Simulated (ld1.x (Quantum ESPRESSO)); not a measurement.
# Pseudopotential generation for Hg: PAW, LDA (PW92), part 2 of 2

Aim: build the potential from the settings below, then test how well it stands in for the atom: other configurations, scattering, ghost states and the plane-wave cutoff that it needs.

ld1.x (Quantum ESPRESSO) 7.5; LDA (PW92), scalar-relativistic. Earlier steps stand in the parts before.

## Step 3: Configuration tests

Hg.test.in reads:

```
 &input
   title='Hg', zed=80., rel=1, dft='PW', iswitch=2,
   config='[Xe] 4f14 5d10 6s2 6p0'
 /
 &test
   file_pseudo='Hg.UPF', nconf=10,
   configts(1)='5p6 5d10 6s2 6p0',
   configts(2)='5p6 5d10 6s1 6p0',
   configts(3)='5p6 5d10 6s0 6p0',
   configts(4)='5p6 5d9 6s0 6p0',
   configts(5)='5p6 5d9 6s2 6p1',
   configts(6)='5p6 5d10 6s0 6p1',
   configts(7)='5p6 5d9 6s2 6p0',
   configts(8)='5p6 5d10 6s1.5 6p0',
   configts(9)='5p6 5d10 6s1 6p0', lsdts(9)=1,
   configts(10)='5p6 5d9 6s0 6p0', lsdts(10)=1
 /
```

Launch:

```
ld1.x < Hg.test.in > Hg.test.out
```

Hg.test.out, the pseudopotential blocks, each with the warnings that came before it:

```text
     ---------------------- Testing the pseudopotential ----------------------

     Hg
     scalar relativistic calculation

     atomic number is 80.00   valence charge is 18.00
     dft =SLA  PW   NOGX NOGC   lsd =0 sic =0 latt =0  beta=0.20 tr2=1.0E-14
     mesh =1279 r(mesh) =  98.78773 xmin = -7.00 dx = 0.01250

     n l     nl             e AE (Ry)        e PS (Ry)    De AE-PS (Ry)
     2 1     5P   1( 6.00)       -4.90681       -4.90681        0.00000
     3 2     5D   1(10.00)       -0.74006       -0.74007        0.00001
     1 0     6S   1( 2.00)       -0.52392       -0.52392        0.00000
     3 1     6P   1( 0.00)       -0.08699       -0.08699       -0.00000

     eps = 5.3E-15  iter =  5

     Etot =  -39223.948284 Ry,  -19611.974142 Ha, -533669.003419 eV
     Etotps =  -920.583066 Ry,    -460.291533 Ha,  -12525.170686 eV

     Ekin =     415.442666 Ry,     207.721333 Ha,    5652.385429 eV
     Encl =    -820.820068 Ry,    -410.410034 Ha,  -11167.825955 eV
     Ehrt =     204.017058 Ry,     102.008529 Ha,    2775.793485 eV
     Ecxc =    -719.222722 Ry,    -359.611361 Ha,   -9785.523645 eV

     ---------------------- End of pseudopotential test ----------------------

     ---------------------- Testing the pseudopotential ----------------------

     Hg
     [...]
     n l     nl             e AE (Ry)        e PS (Ry)    De AE-PS (Ry)
     2 1     5P   1( 6.00)       -5.58005       -5.58028        0.00023
     3 2     5D   1(10.00)       -1.40398       -1.40365       -0.00033
     1 0     6S   1( 1.00)       -1.11022       -1.10912       -0.00110
     3 1     6P   1( 0.00)       -0.56391       -0.56418        0.00027

     eps = 6.2E-15  iter = 16

     Etot =  -39223.136733 Ry,  -19611.568366 Ha, -533657.961707 eV
     Etotps =  -919.771557 Ry,    -459.885778 Ha,  -12514.129542 eV
     dEtot_ae =       0.811551 Ry
     dEtot_ps =       0.811509 Ry,   Delta E=       0.000042 Ry

     [...]
     ---------------------- End of pseudopotential test ----------------------

     Warning: n=2, l=1 expected 0 nodes, found 1
     Warning: n=3, l=1 expected 1 nodes, found 0
     ---------------------- Testing the pseudopotential ----------------------

     Hg
     [...]
     n l     nl             e AE (Ry)        e PS (Ry)    De AE-PS (Ry)
     2 1     5P   1( 6.00)       -6.32893       -6.33828        0.00934  !
     3 2     5D   1(10.00)       -2.13698       -2.13535       -0.00163
     1 0     6S   1( 0.00)       -1.74780       -1.73354       -0.01426  !
     3 1     6P   1( 0.00)       -1.10672       -1.10672        0.00000

     eps = 1.3E-15  iter = 14

     Etot =  -39221.711551 Ry,  -19610.855775 Ha, -533638.571119 eV
     Etotps =  -918.350387 Ry,    -459.175194 Ha,  -12494.793551 eV
     dEtot_ae =       2.236733 Ry
     dEtot_ps =       2.232678 Ry,   Delta E=       0.004054 Ry

     [...]
     ---------------------- End of pseudopotential test ----------------------

     ---------------------- Testing the pseudopotential ----------------------

     Hg
     [...]
     n l     nl             e AE (Ry)        e PS (Ry)    De AE-PS (Ry)
     2 1     5P   1( 6.00)       -7.41270       -7.42937        0.01666  !
     3 2     5D   1( 9.00)       -3.14326       -3.14357        0.00031
     1 0     6S   1( 0.00)       -2.54201       -2.52788       -0.01412  !
     3 1     6P   1( 0.00)       -1.78597       -1.78597        0.00000

     eps = 7.9E-16  iter = 15

     Etot =  -39219.079082 Ry,  -19609.539541 Ha, -533602.754555 eV
     Etotps =  -915.718223 Ry,    -457.859111 Ha,  -12458.981125 eV
     dEtot_ae =       4.869202 Ry
     dEtot_ps =       4.864843 Ry,   Delta E=       0.004359 Ry

     [...]
     ---------------------- End of pseudopotential test ----------------------

     BEWARE! Errors in PS-KS equations
     ---------------------- Testing the pseudopotential ----------------------

     Hg
     [...]
     n l     nl             e AE (Ry)        e PS (Ry)    De AE-PS (Ry)
     2 1     5P   1( 6.00)       -5.29026       -5.82761        0.53735  !
     3 2     5D   1( 9.00)       -1.06251       -1.59474        0.53223  !
     1 0     6S   1( 2.00)       -0.70118       -1.19608        0.49490  !
     3 1     6P   1( 1.00)       -0.18972       -0.18972        0.00000

     eps = 8.1E-16  iter = 35

     Etot =  -39223.186575 Ry,  -19611.593288 Ha, -533658.639846 eV
     Etotps =  -919.615691 Ry,    -459.807846 Ha,  -12512.008888 eV
     dEtot_ae =       0.761709 Ry
     dEtot_ps =       0.967374 Ry,   Delta E=      -0.205666 Ry

     [...]
     ---------------------- End of pseudopotential test ----------------------

     BEWARE! Errors in PS-KS equations
     Warning: n=1, l=0 expected 0 nodes, found 1
     ---------------------- Testing the pseudopotential ----------------------

     Hg
     [...]
     n l     nl             e AE (Ry)        e PS (Ry)    De AE-PS (Ry)
     2 1     5P   1( 6.00)       -5.71755       -6.33828        0.62073  !
     3 2     5D   1(10.00)       -1.53249       -2.13535        0.60286  !
     1 0     6S   1( 0.00)       -1.20284       -1.56370        0.36085  !
     3 1     6P   1( 1.00)       -0.63881       -0.63881        0.00000

     eps = 1.9E-15  iter = 21

     Etot =  -39222.582579 Ry,  -19611.291290 Ha, -533650.422062 eV
     Etotps =  -918.989193 Ry,    -459.494597 Ha,  -12503.484949 eV
     dEtot_ae =       1.365704 Ry
     dEtot_ps =       1.593872 Ry,   Delta E=      -0.228168 Ry

     [...]
     ---------------------- End of pseudopotential test ----------------------

     ---------------------- Testing the pseudopotential ----------------------

     Hg
     [...]
     n l     nl             e AE (Ry)        e PS (Ry)    De AE-PS (Ry)
     2 1     5P   1( 6.00)       -5.82356       -5.82761        0.00405
     3 2     5D   1( 9.00)       -1.59336       -1.59474        0.00138
     1 0     6S   1( 2.00)       -1.19602       -1.19608        0.00006
     3 1     6P   1( 0.00)       -0.61435       -0.61435        0.00000

     eps = 4.1E-15  iter = 17

     Etot =  -39222.791841 Ry,  -19611.395921 Ha, -533653.269221 eV
     Etotps =  -919.425973 Ry,    -459.712987 Ha,  -12509.427639 eV
     dEtot_ae =       1.156442 Ry
     dEtot_ps =       1.157093 Ry,   Delta E=      -0.000650 Ry

     [...]
     ---------------------- End of pseudopotential test ----------------------

     ---------------------- Testing the pseudopotential ----------------------

     Hg
     [...]
     n l     nl             e AE (Ry)        e PS (Ry)    De AE-PS (Ry)
     2 1     5P   1( 6.00)       -5.23263       -5.23261       -0.00002
     3 2     5D   1(10.00)       -1.06203       -1.06195       -0.00008
     1 0     6S   1( 1.50)       -0.80921       -0.80894       -0.00027
     3 1     6P   1( 0.00)       -0.31399       -0.31409        0.00011

     eps = 4.6E-15  iter = 18

     Etot =  -39223.615843 Ry,  -19611.807922 Ha, -533664.480339 eV
     Etotps =  -920.250542 Ry,    -460.125271 Ha,  -12520.646477 eV
     dEtot_ae =       0.332440 Ry
     dEtot_ps =       0.332523 Ry,   Delta E=      -0.000083 Ry

     [...]
     ---------------------- End of pseudopotential test ----------------------

     ---------------------- Testing the pseudopotential ----------------------

     Hg
     [...]
     n l     nl             e AE (Ry)        e PS (Ry)    De AE-PS (Ry)
     2 1     5P   1( 3.00)       -5.58099       -5.58087       -0.00012
     3 2     5D   1( 5.00)       -1.41278       -1.41235       -0.00043
     1 0     6S   1( 1.00)       -1.13310       -1.13202       -0.00108
     3 1     6P   1( 0.00)       -0.58356       -0.58382        0.00025
     2 1     5P   2( 3.00)       -5.57572       -5.57504       -0.00069
     3 2     5D   2( 5.00)       -1.39158       -1.39131       -0.00027
     1 0     6S   2( 0.00)       -1.08173       -1.08100       -0.00072
     3 1     6P   2( 0.00)       -0.53848       -0.53878        0.00030

     eps = 7.1E-15  iter = 23

     Etot =  -39223.149479 Ry,  -19611.574739 Ha, -533658.135126 eV
     Etotps =  -919.784210 Ry,    -459.892105 Ha,  -12514.301697 eV
     dEtot_ae =       0.798805 Ry
     dEtot_ps =       0.798856 Ry,   Delta E=      -0.000051 Ry

     [...]
     ---------------------- End of pseudopotential test ----------------------

     ---------------------- Testing the pseudopotential ----------------------

     Hg
     [...]
     n l     nl             e AE (Ry)        e PS (Ry)    De AE-PS (Ry)
     2 1     5P   1( 3.00)       -7.43410       -7.45051        0.01641  !
     3 2     5D   1( 5.00)       -3.16576       -3.16590        0.00014
     1 0     6S   1( 0.00)       -2.55551       -2.54112       -0.01439  !
     3 1     6P   1( 0.00)       -1.79476       -1.79476        0.00000
     2 1     5P   2( 3.00)       -7.38961       -7.40636        0.01675  !
     3 2     5D   2( 4.00)       -3.11908       -3.11956        0.00048
     1 0     6S   2( 0.00)       -2.52742       -2.51370       -0.01372  !
     3 1     6P   2( 0.00)       -1.77647       -1.77647        0.00000

     eps = 3.4E-15  iter = 23

     Etot =  -39219.090742 Ry,  -19609.545371 Ha, -533602.913198 eV
     Etotps =  -915.729802 Ry,    -457.864901 Ha,  -12459.138670 eV
     dEtot_ae =       4.857542 Ry
     dEtot_ps =       4.853264 Ry,   Delta E=       0.004278 Ry

     [...]
     ---------------------- End of pseudopotential test ----------------------
```

2 tests gave no usable energy difference (5p6 5d9 6s2 6p1; 5p6 5d10 6s0 6p1).

The tests as a table, with energies relative to 5p6 5d10 6s2 6p0. Spin-polarised rows fill open shells by Hund's rule and count from the unpolarised reference. A star marks tests that logged a warning.

| valence configuration | charge | ΔE all-electron (eV) | error AE − PS (meV) |
| --- | --- | --- | --- |
| 5p6 5d10 6s1 6p0 | +1 | 11.042 | +0.6 |
| 5p6 5d10 6s0 6p0 * | +2 | 30.432 | +55 |
| 5p6 5d9 6s0 6p0 | +3 | 66.249 | +59 |
| 5p6 5d9 6s2 6p0 | +1 | 15.734 | -8.8 |
| 5p6 5d10 6s1.5 6p0 | +0.5 | 4.523 | -1.1 |
| 5p6 5d10 6s1 6p0 (spin-polarised) | +1 | 10.868 | -0.7 |
| 5p6 5d9 6s0 6p0 (spin-polarised) | +3 | 66.090 | +58 |

## Step 4: Logarithmic derivatives

Taken from the files of the generation run. The phase is arctan(r·u′/u) with u = r·R, unwrapped, with energies in Ry. A pole is an energy at which the radial function vanishes at the test radius. The pseudo phase is shifted by a multiple of π to meet the all-electron one at the reference energy. Levels narrower than the energy grid can be missing from the poles. Where the grid stepped over a known ghost or core level, its pole and its step of π were put in at the level's energy. The last column is the largest difference on the grid between −1 and +1 Ry.

| channel | radius (bohr) | reference (Ry) | poles AE | poles PS | window around the reference with phases within 0.05 rad (Ry) | largest difference near zero (rad) |
| --- | --- | --- | --- | --- | --- | --- |
| s | 2.34 | -0.52 | 2.37 | -1.19, 2.37 | above -1.2 | 0.000 |
| p | 2.34 | -0.09 | -4.84, 4.52 | -4.84, 2.79 | below 0.8 | 0.046 |
| d | 2.34 | -0.74 | -0.25 | -0.25 | below 3.0 | 0.000 |

Phases (rad) along the scan:

| E (Ry) | p AE | p PS | s AE | s PS |
| --- | --- | --- | --- | --- |
| -7.00 | 1.392 | 1.391 | 1.394 | 4.533 |
| -6.48 | 1.381 | 1.379 | 1.385 | 4.524 |
| -5.96 | 1.364 | 1.362 | 1.374 | 4.514 |
| -5.44 | 1.326 | 1.324 | 1.361 | 4.502 |
| -4.92 | -1.269 | -1.269 | 1.346 | 4.487 |
| -4.40 | -1.738 | -1.740 | 1.328 | 4.468 |
| -3.88 | -1.775 | -1.777 | 1.304 | 4.445 |
| -3.36 | -1.801 | -1.803 | 1.273 | 4.414 |
| -2.84 | -1.828 | -1.831 | 1.229 | 4.370 |
| -2.32 | -1.861 | -1.863 | 1.162 | 4.303 |
| -1.80 | -1.904 | -1.906 | 1.047 | 4.188 |
| -1.28 | -1.965 | -1.968 | 0.811 | 3.953 |
| -0.76 | -2.062 | -2.064 | 0.219 | 0.219 |
| -0.24 | -2.238 | -2.239 | -0.702 | -0.702 |
| 0.28 | -2.616 | -2.620 | -1.165 | -1.165 |
| 0.80 | -3.374 | -3.421 | -1.357 | -1.357 |
| 1.32 | -4.034 | -4.114 | -1.459 | -1.459 |
| 1.84 | -4.338 | -4.429 | -1.523 | -1.523 |
| 2.36 | -4.486 | -4.601 | -1.570 | -1.570 |
| 2.88 | -4.573 | -4.737 | -1.608 | -1.609 |
| 3.40 | -4.631 | -4.922 | -1.641 | -1.643 |
| 3.92 | -4.673 | -5.502 | -1.674 | -1.677 |
| 4.44 | -4.708 | -7.107 | -1.709 | -1.715 |
| 4.96 | -4.737 | -7.516 | -1.750 | -1.761 |

## Step 5: Cutoff and ghost test in a Bessel basis

This step uses the generator's waves and projectors in a separate script. Basis: spherical Bessel functions vanishing at 20 bohr, q² up to the cutoff; potential fixed at the reference.

All-electron valence levels (Ry): 6s -0.5239, 5p -4.9068, 6p -0.0870, 5d -0.7401. The lowest levels of each channel (Ry) by cutoff; the last column sums, over occupied levels, occupation times the distance from the level at 400 Ry. A positive value at high cutoff is not a bound level.

| cutoff (Ry) | s #1 | s #2 | p #1 | p #2 | d #1 | f #1 | Σ f·Δε (mRy) |
| --- | --- | --- | --- | --- | --- | --- | --- |
| 8 | -0.5227 | 0.0109 | -1.3063 | -0.0300 | -0.0588 | 0.1168 | 28419.1 |
| 15 | -0.5240 | -0.1253 | -4.9007 | -0.0868 | -0.4849 | 0.1168 | 2588.9 |
| 25 | -1.0739 | -0.5239 | -4.9063 | -0.0870 | -0.7234 | 0.1168 | 170.0 |
| 35 | -1.1847 | -0.5239 | -4.9068 | -0.0870 | -0.7393 | 0.1168 | 8.5 |
| 50 | -1.1931 | -0.5240 | -4.9068 | -0.0870 | -0.7400 | 0.1168 | 1.2 |
| 55 | -1.1933 | -0.5240 | -4.9068 | -0.0870 | -0.7400 | 0.1168 | 0.8 |
| 70 | -1.1935 | -0.5240 | -4.9068 | -0.0870 | -0.7400 | 0.1168 | 0.4 |
| 400 | -1.1935 | -0.5240 | -4.9068 | -0.0870 | -0.7401 | 0.1168 | 0.0 |

The sum stays within 10 mRy from 35 Ry and within 1 mRy from 55 Ry. The sum leaves out empty levels, which can need more. Ghost test: ghost state, bound below the all-electron valence or empty levels of the same l: s at -16.2 eV.

## Step 6: Summary of results

The summary covers parts 1 to 2.

| quantity | value |
| --- | --- |
| cutoffs for 10 and 1 mRy, occupied levels | 35 Ry and 55 Ry |
| bound ghosts | s at -16.24 eV |
| largest test error (AE − PS), unpolarised tests | +59 meV, for 5p6 5d9 6s0 6p0 (2 tests unsolved) |
| largest phase difference near zero energy, channels read | 0.046 rad |
| lowest eigenvalue of the overlap (Bessel basis) | 0.431 (s) |

What this shows: It has a bound ghost (s), a state that the atom doesn't have, and that rules the file out. The worst unpolarised test, 5p6 5d9 6s0 6p0, is off by 59 meV on 66.2 eV; by total energies transferability rates as fair where solved. That test lies far up in energy; among those under 40 eV, nearer to bonding, the largest error is 55 meV. Of the tests 2 gave no usable energy difference, which is a warning in itself. The potential is soft on the atom at that tolerance: the looser tolerance needs 35 Ry. The slowest occupied level is 5d: taken alone it needs 35 Ry to come within 1 mRy, against 21 Ry for 5p. Near zero energy the largest phase difference among the channels read is 0.05 rad, in the p channel. All of this concerns the isolated atom, not yet a solid.

The calculation behind this took 4.8 s (wall time) on one thread of Arm Neoverse N1. The machine was shared with other jobs, which can slow a run.
